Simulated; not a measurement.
# Cs2Hf: one candidate structure, part 2 of 3

Aim: relax Cs2Hf from this start, cubic Laves (C15) type (Fd-3m, No. 227), and see where it ends.

DFT PBE, scalar-relativistic, plane waves, PAW. The steps go on from the part before.

## 3. Relaxing cell and atoms

The input, input.yaml:

```yaml
crystal:
  lattice:
    - [0.0, 4.8122881343, 4.8122881343]
    - [4.8122881343, 0.0, 4.8122881343]
    - [4.8122881343, 4.8122881343, 0.0]
  atoms:
    - { symbol: Cs, position: [0.625, 0.625, 0.625] }
    - { symbol: Cs, position: [0.125, 0.625, 0.625] }
    - { symbol: Cs, position: [0.625, 0.625, 0.125] }
    - { symbol: Cs, position: [0.625, 0.125, 0.625] }
    - { symbol: Hf, position: [0.0, 0.0, 0.0] }
    - { symbol: Hf, position: [0.25, 0.25, 0.25] }
basis:
  ecutwfc: 420
kpoints:
  mp_grid: { grid: [8, 8, 8] }
hamiltonian:
  xc: pbe
scf:
  occupations: { method: gaussian, width: 0.1 }
output:
  forces: true
  stress: true
  eigenvalues: true
relax:
  adjacent_minimum: "off"
  f_tol: 0.01
  max_steps: 80
  cell: { stress_tol: 0.05 }
```

On the command line:

```
> dft run input.yaml --threads 1 --pin off --max-ram 2560MiB --backend cpu --events-out ev --progress --plain --runs-dir out
```

Standard output:

```text
Warning: RAYON_NUM_THREADS=1 ignored (pool sized by the plan → 1); use --threads N
Engine: dft, aarch64-unknown-linux-gnu
Pseudopotentials: kind: paw
Pseudopotential: Cs, paw, valence charge 9, recommended cutoff 420 eV (normal), Cs.paw
Pseudopotential: Hf, paw, valence charge 26, recommended cutoff 420 eV (normal), Hf.paw
Functional definition: PBE
  parameter kappa = 0.804
  parameter beta = 0.06672455060314922
  exchange = pbe_x(kappa = kappa, mu = beta*pi^2/3)
  correlation = pbe_c(beta = beta)
Crystal: 6 atoms, lattice volume = 222.887 Å³
Basis set: ecut = 420 eV, 4285 PW (Γ), exchange–correlation on 96×96×96 points (8 copies of the dense FFT grid, shifted against one another)
Bands: 53, of which v1, the nominal top of the filled ones, is band 44 counted from 1 (43 counted from 0)
Symmetry: 48 space group operations
Space group: Fd-3m (ITA 227), of the structure as read, at distance tolerance 6.1e-5 Å
k-points: 29 of 512
Non-local potential: Cs, projectors of the file, l = 0: 3, l = 1: 2, l = 2: 2, l = 3: 2
Non-local potential: Hf, projectors of the file, l = 0: 3, l = 1: 2, l = 2: 2, l = 3: 3
PAW form: soft (Blöchl's): semilocal exchange-correlation on the pseudo side does not see the compensation charge
PAW one-centre angular grid: Cs, 194 points (default); XC on 64 Gauss nodes
PAW one-centre angular grid: Hf, 590 points (default); XC on 64 Gauss nodes
Initial density: superposition of atomic densities (neutral atoms: chi_scale 0, normalization atom), corrected by the library's trained network
Initial wavefunctions: pseudopotential atomic-orbital guess
Functional: x = pbe(κ = 0.804, μ = 0.2195149727645171), c = pbe(β = 0.06672455060314922)
SCF iter   1: F=—  HF=-54115.479618 eV  |F-HF|=—  |Δ(HF+E_count)|=         —  Δρ=6.06e-3  dr2=3.48e-1  ethr=1.77e-3  ⟨swp⟩=9.0  Hψ=6501  notcnv=0
preconditioner: auto → Kerker (q_TF=auto, 2.337 Å⁻¹)  [metal: Δε(μ)=0.010 eV  Ē_g=10.680 eV  σ=0.100 eV  W_gap=0.06  n_scr=58 (ndim 8)  ℏωp=19.9 eV  f_vac=0.000  D(μ)=8.35/eV (n_scr^D=58)]
SCF iter   2: F=—  HF=-54115.444245 eV  |F-HF|=—  |Δ(HF+E_count)|=   3.54e-2  Δρ=3.56e-3  dr2=1.20e-1  ethr=3.96e-4  ⟨swp⟩=1.0  Hψ=1770  notcnv=0  defer=2
SCF iter   3: F=—  HF=-54115.429866 eV  |F-HF|=—  |Δ(HF+E_count)|=   1.44e-2  Δρ=9.73e-4  dr2=2.09e-3  ethr=1.37e-4  ⟨swp⟩=3.0  Hψ=2671  notcnv=0  defer=2
SCF iter   4: F=—  HF=-54115.427399 eV  |F-HF|=—  |Δ(HF+E_count)|=   2.47e-3  Δρ=7.90e-4  dr2=2.04e-3  ethr=2.38e-6  ⟨swp⟩=2.0  Hψ=2794  notcnv=0  defer=2
SCF iter   5: F=—  HF=-54115.427409 eV  |F-HF|=—  |Δ(HF+E_count)|=   1.02e-5  Δρ=2.59e-4  dr2=5.20e-4  ethr=2.32e-6  ⟨swp⟩=3.0  Hψ=2857  notcnv=0  defer=2
SCF iter   6: F=—  HF=-54115.427377 eV  |F-HF|=—  |Δ(HF+E_count)|=   3.23e-5  Δρ=6.87e-5  dr2=2.10e-5  ethr=5.91e-7  ⟨swp⟩=2.0  Hψ=1662  notcnv=0  defer=3
SCF iter   7: F=—  HF=-54115.427274 eV  |F-HF|=—  |Δ(HF+E_count)|=   1.03e-4  Δρ=1.50e-5  dr2=9.63e-7  ethr=2.38e-8  ⟨swp⟩=2.0  Hψ=2501  notcnv=0  defer=26
SCF iter   8: F=—  HF=-54115.427274 eV  |F-HF|=—  |Δ(HF+E_count)|=   1.72e-7  Δρ=5.37e-6  dr2=1.39e-7  ethr=1.09e-9  ⟨swp⟩=2.0  Hψ=2700  notcnv=0  defer=26
SCF iter   9: F=-54115.427274 eV  HF=-54115.427274 eV  |F-HF|=6.40e-10  |Δ(HF+E_count)|=   6.96e-9  Δρ=1.12e-6  dr2=3.31e-9  ethr=1.14e-10  ⟨swp⟩=9.7  Hψ=6294  notcnv=0
SCF 1 converged in 9 iterations: F = -54115.427274 eV  dr2 = 3.31e-9
relax step   1: F+E_penalty+E_count = -54115.42727379 eV  Δ(F+E_penalty+E_count) = +0.000e0 eV  max|allowed force component| = 2.698e-17 eV/Å  Δτ_max = 0.0000 Å  P = +2.520 GPa  Ω = 222.887 Å³  (9 SCF iters, dr2 threshold 1.00e-7 eV, accepted)
Crystal: 6 atoms, lattice volume = 239.080 Å³
Basis set: ecut = 420 eV, 4645 PW (Γ), exchange–correlation on 96×96×96 points (8 copies of the dense FFT grid, shifted against one another)
Initial density: handed on by an earlier stage of this run
Initial wavefunctions: those handed on with the density
iter 1 solved again at ethr=8.44e-5 eV; its pass at ethr=3.10e-3 eV (dr2=7.43e-2 eV) is discarded
SCF iter   1: F=—  HF=-54115.626566 eV  |F-HF|=—  |Δ(HF+E_count)|=         —  Δρ=3.16e-3  dr2=8.20e-2  ethr=8.44e-5  ⟨swp⟩=2.0  Hψ=7573  notcnv=0
preconditioner: auto → Kerker (q_TF=auto, 2.310 Å⁻¹)  [metal: Δε(μ)=0.016 eV  Ē_g=10.712 eV  σ=0.100 eV  W_gap=0.09  n_scr=58 (ndim 8)  ℏωp=19.2 eV  f_vac=0.000  D(μ)=8.32/eV (n_scr^D=58)]
SCF iter   2: F=—  HF=-54115.616493 eV  |F-HF|=—  |Δ(HF+E_count)|=   1.01e-2  Δρ=1.71e-3  dr2=2.34e-2  ethr=8.44e-5  ⟨swp⟩=2.0  Hψ=1629  notcnv=0
SCF iter   3: F=—  HF=-54115.615168 eV  |F-HF|=—  |Δ(HF+E_count)|=   1.33e-3  Δρ=7.44e-4  dr2=2.06e-3  ethr=2.66e-5  ⟨swp⟩=2.0  Hψ=2478  notcnv=0
SCF iter   4: F=—  HF=-54115.612101 eV  |F-HF|=—  |Δ(HF+E_count)|=   3.07e-3  Δρ=1.99e-4  dr2=1.24e-4  ethr=2.35e-6  ⟨swp⟩=2.0  Hψ=2845  notcnv=0
SCF iter   5: F=—  HF=-54115.612152 eV  |F-HF|=—  |Δ(HF+E_count)|=   5.11e-5  Δρ=1.67e-4  dr2=2.60e-4  ethr=1.41e-7  ⟨swp⟩=3.0  Hψ=3252  notcnv=0
SCF iter   6: F=—  HF=-54115.611985 eV  |F-HF|=—  |Δ(HF+E_count)|=   1.67e-4  Δρ=2.97e-5  dr2=4.53e-6  ethr=1.41e-7  ⟨swp⟩=2.0  Hψ=2846  notcnv=0
SCF iter   7: F=-54115.611984 eV  HF=-54115.611984 eV  |F-HF|=1.83e-7  |Δ(HF+E_count)|=   1.70e-6  Δρ=5.59e-6  dr2=1.24e-7  ethr=6.82e-10  ⟨swp⟩=7.9  Hψ=8819  notcnv=0
SCF 2 converged in 7 iterations: F = -54115.611984 eV  dr2 = 1.24e-7
relax step   2: F+E_penalty+E_count = -54115.61198360 eV  Δ(F+E_penalty+E_count) = -1.847e-1 eV  max|allowed force component| = 8.943e-17 eV/Å  Δτ_max = 0.0000 Å  P = +1.241 GPa  Ω = 239.080 Å³  energy of the carried Pulay correction = -6.204e-4 eV  (7 SCF iters, dr2 threshold 6.00e-7 eV, accepted)
Crystal: 6 atoms, lattice volume = 257.187 Å³
Basis set: ecut = 420 eV, 5029 PW (Γ), exchange–correlation on 96×96×96 points (8 copies of the dense FFT grid, shifted against one another)
iter 1 solved again at ethr=1.16e-4 eV; its pass at ethr=3.10e-3 eV (dr2=1.02e-1 eV) is discarded
SCF iter   1: F=—  HF=-54115.713237 eV  |F-HF|=—  |Δ(HF+E_count)|=         —  Δρ=3.43e-3  dr2=1.10e-1  ethr=1.16e-4  ⟨swp⟩=2.0  Hψ=7890  notcnv=0
preconditioner: auto → Kerker (q_TF=auto, 2.282 Å⁻¹)  [metal: Δε(μ)=0.010 eV  Ē_g=10.691 eV  σ=0.100 eV  W_gap=0.06  n_scr=58 (ndim 8)  ℏωp=18.5 eV  f_vac=0.000  D(μ)=9.21/eV (n_scr^D=64)]
SCF iter   2: F=—  HF=-54115.700600 eV  |F-HF|=—  |Δ(HF+E_count)|=   1.26e-2  Δρ=1.82e-3  dr2=2.99e-2  ethr=1.16e-4  ⟨swp⟩=2.0  Hψ=1621  notcnv=0
SCF iter   3: F=—  HF=-54115.698107 eV  |F-HF|=—  |Δ(HF+E_count)|=   2.49e-3  Δρ=5.68e-4  dr2=1.15e-3  ethr=3.40e-5  ⟨swp⟩=2.0  Hψ=2482  notcnv=0
SCF iter   4: F=—  HF=-54115.695854 eV  |F-HF|=—  |Δ(HF+E_count)|=   2.25e-3  Δρ=2.32e-4  dr2=2.16e-4  ethr=1.31e-6  ⟨swp⟩=3.0  Hψ=3516  notcnv=0
SCF iter   5: F=—  HF=-54115.695857 eV  |F-HF|=—  |Δ(HF+E_count)|=   2.34e-6  Δρ=1.85e-4  dr2=3.47e-4  ethr=2.46e-7  ⟨swp⟩=2.0  Hψ=2859  notcnv=0
SCF iter   6: F=—  HF=-54115.695768 eV  |F-HF|=—  |Δ(HF+E_count)|=   8.85e-5  Δρ=3.17e-5  dr2=4.68e-6  ethr=2.46e-7  ⟨swp⟩=2.0  Hψ=2846  notcnv=0
SCF iter   7: F=-54115.695768 eV  HF=-54115.695768 eV  |F-HF|=3.61e-8  |Δ(HF+E_count)|=   1.90e-7  Δρ=4.47e-6  dr2=5.54e-8  ethr=6.82e-10  ⟨swp⟩=7.9  Hψ=9450  notcnv=0
SCF 3 converged in 7 iterations: F = -54115.695768 eV  dr2 = 5.54e-8
relax step   3: F+E_penalty+E_count = -54115.69576810 eV  Δ(F+E_penalty+E_count) = -8.378e-2 eV  max|allowed force component| = 1.403e-16 eV/Å  Δτ_max = 0.0000 Å  P = +0.322 GPa  Ω = 257.187 Å³  energy of the carried Pulay correction = -1.265e-3 eV  (7 SCF iters, dr2 threshold 6.00e-7 eV, accepted)
Crystal: 6 atoms, lattice volume = 267.246 Å³
Basis set: ecut = 420 eV, 5161 PW (Γ), exchange–correlation on 96×96×96 points (8 copies of the dense FFT grid, shifted against one another)
iter 1 solved again at ethr=3.61e-5 eV; its pass at ethr=3.10e-3 eV (dr2=3.17e-2 eV) is discarded
SCF iter   1: F=—  HF=-54115.709276 eV  |F-HF|=—  |Δ(HF+E_count)|=         —  Δρ=1.86e-3  dr2=3.46e-2  ethr=3.61e-5  ⟨swp⟩=2.0  Hψ=7948  notcnv=0
preconditioner: auto → Kerker (q_TF=auto, 2.267 Å⁻¹)  [metal: Δε(μ)=0.004 eV  Ē_g=10.660 eV  σ=0.100 eV  W_gap=0.02  n_scr=58 (ndim 8)  ℏωp=18.2 eV  f_vac=0.000  D(μ)=10.11/eV (n_scr^D=64)]
SCF iter   2: F=—  HF=-54115.705433 eV  |F-HF|=—  |Δ(HF+E_count)|=   3.84e-3  Δρ=9.70e-4  dr2=9.00e-3  ethr=3.61e-5  ⟨swp⟩=2.0  Hψ=1637  notcnv=0
SCF iter   3: F=—  HF=-54115.704656 eV  |F-HF|=—  |Δ(HF+E_count)|=   7.77e-4  Δρ=2.98e-4  dr2=3.49e-4  ethr=1.02e-5  ⟨swp⟩=2.0  Hψ=2504  notcnv=0
SCF iter   4: F=—  HF=-54115.704053 eV  |F-HF|=—  |Δ(HF+E_count)|=   6.02e-4  Δρ=1.24e-4  dr2=6.88e-5  ethr=3.96e-7  ⟨swp⟩=3.7  Hψ=4125  notcnv=0
SCF iter   5: F=—  HF=-54115.703960 eV  |F-HF|=—  |Δ(HF+E_count)|=   9.30e-5  Δρ=7.40e-5  dr2=5.76e-5  ethr=7.82e-8  ⟨swp⟩=2.0  Hψ=2853  notcnv=0
SCF iter   6: F=—  HF=-54115.703937 eV  |F-HF|=—  |Δ(HF+E_count)|=   2.38e-5  Δρ=1.65e-5  dr2=1.43e-6  ethr=6.54e-8  ⟨swp⟩=2.0  Hψ=2832  notcnv=0
SCF iter   7: F=-54115.703936 eV  HF=-54115.703936 eV  |F-HF|=5.41e-8  |Δ(HF+E_count)|=   3.01e-7  Δρ=2.11e-6  dr2=2.81e-8  ethr=2.95e-10  ⟨swp⟩=10.0  Hψ=8381  notcnv=0
SCF 4 converged in 7 iterations: F = -54115.703936 eV  dr2 = 2.81e-8
relax step   4: F+E_penalty+E_count = -54115.70393624 eV  Δ(F+E_penalty+E_count) = -8.168e-3 eV  max|allowed force component| = 1.442e-16 eV/Å  Δτ_max = 0.0000 Å  P = -0.037 GPa  Ω = 267.246 Å³  energy of the carried Pulay correction = -1.602e-3 eV  (7 SCF iters, dr2 threshold 2.59e-7 eV, accepted)
Basis set: ecut = 420 eV, 5161 PW (Γ), exchange–correlation on 100×100×100 points (8 copies of the dense FFT grid, shifted against one another)
Initial wavefunctions: pseudopotential atomic-orbital guess (no wavefunctions were taken with the density)
iter 1 solved again at ethr=5.28e-6 eV; its pass at ethr=3.10e-3 eV (dr2=4.65e-3 eV) is discarded
SCF iter   1: F=—  HF=-54115.706088 eV  |F-HF|=—  |Δ(HF+E_count)|=         —  Δρ=1.40e-4  dr2=7.57e-6  ethr=5.28e-6  ⟨swp⟩=3.3  Hψ=9851  notcnv=0
eigensolver tolerance schedule: the retry pair's looser diagonalisation over-reported the residual by 612.83 of it (diagonalisation noise at an unbounded share of the residual, at the tolerance the schedule requests for it); recorded, not acted on — ethr = c·dr2/N_el stays at c = 1.0e-1
preconditioner: auto → Kerker (q_TF=auto, 2.267 Å⁻¹)  [metal: Δε(μ)=0.013 eV  Ē_g=10.643 eV  σ=0.100 eV  W_gap=0.07  n_scr=58 (ndim 8)  ℏωp=18.2 eV  f_vac=0.000  D(μ)=10.32/eV (n_scr^D=64)]
SCF iter   2: F=—  HF=-54115.705989 eV  |F-HF|=—  |Δ(HF+E_count)|=   9.87e-5  Δρ=7.29e-5  dr2=1.92e-6  ethr=8.61e-9  ⟨swp⟩=3.0  Hψ=2929  notcnv=0
SCF iter   3: F=—  HF=-54115.705991 eV  |F-HF|=—  |Δ(HF+E_count)|=   1.73e-6  Δρ=1.38e-5  dr2=7.28e-7  ethr=2.19e-9  ⟨swp⟩=2.0  Hψ=2784  notcnv=0
SCF iter   4: F=—  HF=-54115.705990 eV  |F-HF|=—  |Δ(HF+E_count)|=   5.32e-7  Δρ=3.25e-6  dr2=9.67e-8  ethr=8.28e-10  ⟨swp⟩=2.0  Hψ=2829  notcnv=0
SCF iter   5: F=—  HF=-54115.705990 eV  |F-HF|=—  |Δ(HF+E_count)|=   8.79e-9  Δρ=1.34e-6  dr2=7.43e-9  ethr=1.10e-10  ⟨swp⟩=2.0  Hψ=2861  notcnv=0
SCF iter   6: F=—  HF=-54115.705990 eV  |F-HF|=—  |Δ(HF+E_count)|=  2.33e-10  Δρ=7.35e-7  dr2=1.70e-9  ethr=8.44e-12  ⟨swp⟩=2.0  Hψ=1687  notcnv=0
SCF iter   7: F=-54115.705990 eV  HF=-54115.705990 eV  |F-HF|=7.28e-12  |Δ(HF+E_count)|=  1.38e-10  Δρ=9.90e-8  dr2=3.26e-11  ethr=1.00e-12  ⟨swp⟩=4.2  Hψ=6046  notcnv=0
SCF 5 converged in 7 iterations: F = -54115.705990 eV  dr2 = 3.26e-11
relax step   5: F+E_penalty+E_count = -54115.70599017 eV  Δ(F+E_penalty+E_count) = -2.054e-3 eV  max|allowed force component| = 1.688e-16 eV/Å  Δτ_max = 0.0000 Å  P = -0.027 GPa  Ω = 267.246 Å³  stress off target by 2.66e-2 GPa  SCF on the basis re-selected at this cell (its energy is not comparable with the rows above)  (7 SCF iters)
basis re-selected at this cell: Δ(F+E_penalty+E_count) = -2.054e-3 eV, ΔP = +0.010 GPa vs the last step (what re-selecting the basis moved, of the pressure what is left beyond the Pulay correction that the steps carried, after the strain that the cell walked since its last selection, with what the two solves' SCF thresholds leave and, on support functions, any second-order correction that the steps lacked; it is no measure of the basis error at this ecutwfc). The dense FFT grid was sized anew with the basis: this SCF ran on 50×50×50 points, the steps before it on 48×48×48, so part of this shift can come from that change (see relax.cell in the input reference). This SCF's stress stands 2.66e-2 GPa from its target on what of the cell is left free (relax.cell.stress_tol is 5.00e-2 GPa) and its largest allowed force component is 1.69e-16 eV/Å (relax.f_tol is 1.00e-2 eV/Å): within both
SCF converged after 7 iterations
Free energy (F): -54115.705990 eV
Harris-Foulkes:  -54115.705990 eV  (|F-HF|=7.28e-12)
Internal energy: -54115.654419 eV  (E = F + TS)
E sigma→0 (E₀):  -54115.680205 eV
Entropy (-TS):   -0.051571 eV (-8.595 meV/atom)
Fermi energy:    8.513748 eV
--- Per-component energies (eV) ---
  E_band       = -721.826897
  E_kinetic    = 1408.876315
  E_local      = -16448.857736  (includes V_loc(G=0)·N_el)
  E_nonlocal   = -2368.965110
  E_hartree    = 7473.683584
  E_xc         = -1289.990590
  E_vxc        = -1028.664481  (∫ρ·V_xc dr)
  E_paw        = -34119.043478  (= ΣΔE_a)
  E_vpaw       = 2768.417576  (= ΣTr[D̂ρ^β])
  E_aug_tail   = -0.000008  (compensation charges beyond the density's cutoff)
  E_ewald      = -8771.357396
  E_smearing   = -0.051571  (= −TS)
  E_closure    = -0.000000  (closes the sum)
  Σ components = -54115.705990   (vs F -54115.705990, Δ=0.00e0)
--- Forces (eV/Å), atoms counted from 1 ---
  atom   1  Cs     0.00000000    -0.00000000     0.00000000
  atom   2  Cs     0.00000000    -0.00000000     0.00000000
  atom   3  Cs     0.00000000     0.00000000     0.00000000
  atom   4  Cs     0.00000000    -0.00000000     0.00000000
  atom   5  Hf     0.00000000     0.00000000     0.00000000
  atom   6  Hf    -0.00000000    -0.00000000    -0.00000000
  max |Σ_I F_I| component: 4.16e-17 eV/Å
--- Stress (GPa, compression-positive) ---
       -0.026618      -0.000000       0.000000
       -0.000000      -0.026618      -0.000000
        0.000000      -0.000000      -0.026618
  P = ⅓ Tr σ = -0.0266 GPa (-0.266 kbar)
--- Band table (eV; the first three rows and the last of 29) ---
  k-point 0: bands = ["-55.1119", "-55.1117", "-23.6643", "-23.6643", "-23.6643", "-23.6599", "-23.6599", "-23.6599", "-15.3666", "-14.8361", "-14.8361", "-14.8361", "-5.0896", "-5.0896", "-5.0896", "-5.0891", "-5.0891", "-5.0891", "-5.0801", "-5.0801", "-5.0801", "-5.0791", "-5.0791", "-5.0791", "-5.0681", "-5.0665", "-4.1288", "-2.6961", "-2.6961", "-2.6961", "-2.1621", "-2.1621", "-0.9747", "-0.9747", "-0.9747", "-0.8681", "-0.8681", "-0.8681", "4.7702", "7.9012", "7.9319", "7.9319", "7.9319", "8.2069", "8.4166", "8.4166", "8.4166", "8.8334", "8.8334", "9.1803", "9.1803", "9.1803", "9.3798"]
  k-point 1: bands = ["-55.1119", "-55.1117", "-23.6643", "-23.6643", "-23.6642", "-23.6600", "-23.6598", "-23.6598", "-15.3530", "-14.8528", "-14.8362", "-14.8362", "-5.0896", "-5.0896", "-5.0896", "-5.0891", "-5.0891", "-5.0891", "-5.0801", "-5.0801", "-5.0801", "-5.0791", "-5.0791", "-5.0791", "-5.0680", "-5.0666", "-4.0681", "-2.6846", "-2.6649", "-2.6649", "-2.1476", "-2.1476", "-1.0324", "-1.0324", "-1.0028", "-0.9744", "-0.8799", "-0.8799", "4.8734", "7.3811", "7.9751", "7.9751", "8.0474", "8.3757", "8.4629", "8.4629", "8.8287", "8.8346", "8.8346", "9.1913", "9.1913", "9.2600", "9.3893"]
  k-point 2: bands = ["-55.1119", "-55.1118", "-23.6644", "-23.6644", "-23.6641", "-23.6601", "-23.6597", "-23.6597", "-15.3155", "-14.8976", "-14.8366", "-14.8366", "-5.0897", "-5.0897", "-5.0896", "-5.0892", "-5.0891", "-5.0891", "-5.0801", "-5.0799", "-5.0799", "-5.0792", "-5.0792", "-5.0791", "-5.0679", "-5.0666", "-3.9085", "-2.6368", "-2.5884", "-2.5884", "-2.0919", "-2.0919", "-1.3532", "-1.2123", "-1.2123", "-0.9737", "-0.8886", "-0.8886", "5.1588", "6.8320", "8.0965", "8.0965", "8.2103", "8.5663", "8.5663", "8.5722", "8.8090", "8.8090", "8.9477", "9.2420", "9.2420", "9.4069", "9.4069"]
  k-point 28: bands = ["-55.1118", "-55.1118", "-23.6649", "-23.6649", "-23.6621", "-23.6621", "-23.6593", "-23.6593", "-15.1144", "-15.1144", "-14.8383", "-14.8383", "-5.0896", "-5.0896", "-5.0894", "-5.0894", "-5.0892", "-5.0892", "-5.0798", "-5.0798", "-5.0796", "-5.0796", "-5.0793", "-5.0793", "-5.0673", "-5.0673", "-3.0690", "-3.0690", "-2.2840", "-2.2840", "-1.9109", "-1.9109", "-1.8204", "-1.8204", "-1.2809", "-1.2809", "-1.1414", "-1.1414", "6.2183", "6.2183", "8.0185", "8.0185", "8.3486", "8.3486", "8.7595", "8.7595", "9.0009", "9.0009", "9.1484", "9.1484", "9.6562", "9.6562", "10.2705"]
--- Relaxed structure (4 steps of the walk, 4 accepted, 1 SCFs on fresh bases) ---
  F+E_penalty+E_count = -54115.70599017 eV   max|allowed force component| = 1.688e-16 eV/Å   (the final SCF, on the basis selected at the relaxed cell)
  cell:  # Å, volume = 267.2464 Å³
    - [6.305523073431549e-34, 5.112428819952494, 5.112428819952494]
    - [5.112428819952494, 2.8024544353693185e-34, 5.112428819952494]
    - [5.112428819952494, 5.112428819952494, 5.031679882484395e-34]
  atoms:
    - { symbol: Cs, position: [0.625, 0.625, 0.625] }
    - { symbol: Cs, position: [0.125, 0.625, 0.625] }
    - { symbol: Cs, position: [0.625, 0.625, 0.125] }
    - { symbol: Cs, position: [0.625, 0.125, 0.625] }
    - { symbol: Hf, position: [2.0076549703336544e-34, 1.56332364881494e-36, -2.263345238228718e-34] }
    - { symbol: Hf, position: [0.24999999999999997, 0.24999999999999997, 0.24999999999999997] }
```

It took 2.5 min on 1 thread of Arm Neoverse V1, shared host; peak memory 0.68 GiB.

Step by step:

| step | E - E(step 1) (eV/cell) | largest force component (eV/Å) | pressure (GPa) | volume (Å³) |
| --- | --- | --- | --- | --- |
| 1 | 0.0000 | 0.0000 | 2.52 | 222.89 |
| 2 | -0.1847 | 0.0000 | 1.24 | 239.08 |
| 3 | -0.2685 | 0.0000 | 0.32 | 257.19 |
| 4 | -0.2767 | 0.0000 | -0.04 | 267.25 |
| 5 | -0.2787 | 0.0000 | -0.03 | 267.25 |

Step 1 is the start. Step 5 repeats the geometry before it on a plane-wave basis chosen anew for that cell, so its energy need not be comparable with the rows above.

Lengths and angles in the start's conventional setting:

|  | before | after | change |
| --- | --- | --- | --- |
| a (Å) | 9.625 | 10.225 | +6.2 % |
| b (Å) | 9.625 | 10.225 | +6.2 % |
| c (Å) | 9.625 | 10.225 | +6.2 % |
| volume (Å³/atom) | 37.15 | 44.54 | +19.9 % |
| shortest distance (Å) | 3.403 | 3.615 | +6.2 % |
| space group (0.01 Å) | Fd-3m | Fd-3m | same |

The run keeps the 48 symmetry operations of the start, so it could not have lowered the symmetry.

## 4. Changing settings: hubbard.sites [{species: Hf, l: d, u_eff: 2.0}], hubbard.double_counting fll

input.yaml, as its differences from that of step 3:

```diff
@@ -2,5 +2,5 @@
   lattice:
-    - [0.0, 4.8122881343, 4.8122881343]
-    - [4.8122881343, 0.0, 4.8122881343]
-    - [4.8122881343, 4.8122881343, 0.0]
+    - [0.0, 5.11242882, 5.11242882]
+    - [5.11242882, 0.0, 5.11242882]
+    - [5.11242882, 5.11242882, 0.0]
   atoms:
@@ -18,2 +18,3 @@
   xc: pbe
+  hubbard: { sites: [{ species: Hf, l: d, u_eff: 2.0 }], double_counting: fll }
 scf:
@@ -22,8 +23,3 @@
   forces: true
+  eigenvalues: true
   stress: true
-  eigenvalues: true
-relax:
-  adjacent_minimum: "off"
-  f_tol: 0.01
-  max_steps: 80
-  cell: { stress_tol: 0.05 }
```

On the command line:

```
> dft run input.yaml --threads 1 --pin off --max-ram 2560MiB --backend cpu --events-out ev --progress --plain --runs-dir out
```

Standard output, cut to the lines that bear on the results:

```text
Warning: RAYON_NUM_THREADS=1 ignored (pool sized by the plan → 1); use --threads N
Cs: projections on atomic orbitals take those of the free atom [Kr 4d10] 5s2 5p6 6s1, of charge +0.00 (hamiltonian.pseudopotentials.projection_atoms); the dataset's partial waves leave at most 8.5e-6 of an orbital's norm unspanned inside its sphere
[...]
  atom   3  Cs     0.00000000    -0.00000000    -0.00000000
  atom   4  Cs     0.00000000    -0.00000000    -0.00000000
  atom   5  Hf     0.00000000    -0.00000000    -0.00000000
  atom   6  Hf    -0.00000000     0.00000000    -0.00000000
[...]
--- Stress (GPa, compression-positive) ---
        0.550140       0.000000       0.000000
       -0.000000       0.550140      -0.000000
       -0.000000       0.000000       0.550140
  P = ⅓ Tr σ = 0.5501 GPa (5.501 kbar)
--- Band table (eV; the first three rows and the last of 29) ---
[...]
Occupation matrices written to <dir>
```

Run time: 48 s. Hardware: 1 thread of Arm Neoverse V1, shared host; peak memory 0.87 GiB.

| run | ending | energy change | pressure (GPa) | gap (eV) | force (eV/Å) | cycles | time |
| --- | --- | --- | --- | --- | --- | --- | --- |
| step 3 | converged | 0 | 0.0 | 0.00 | 0.00 | - | 2.5 min |
| variant | converged | +600.6 meV/atom (U changed: no physical gain or loss) | 0.6 | 0.00 | 0.00 | 12 | 48 s |

Changing the Hubbard U moves the energy by +600.6 meV/atom, and the pressure goes from 0.0 to 0.6 GPa. The U term adds an energy of its own, so the shift says nothing about which run is better.

[end of part 2 of 3]
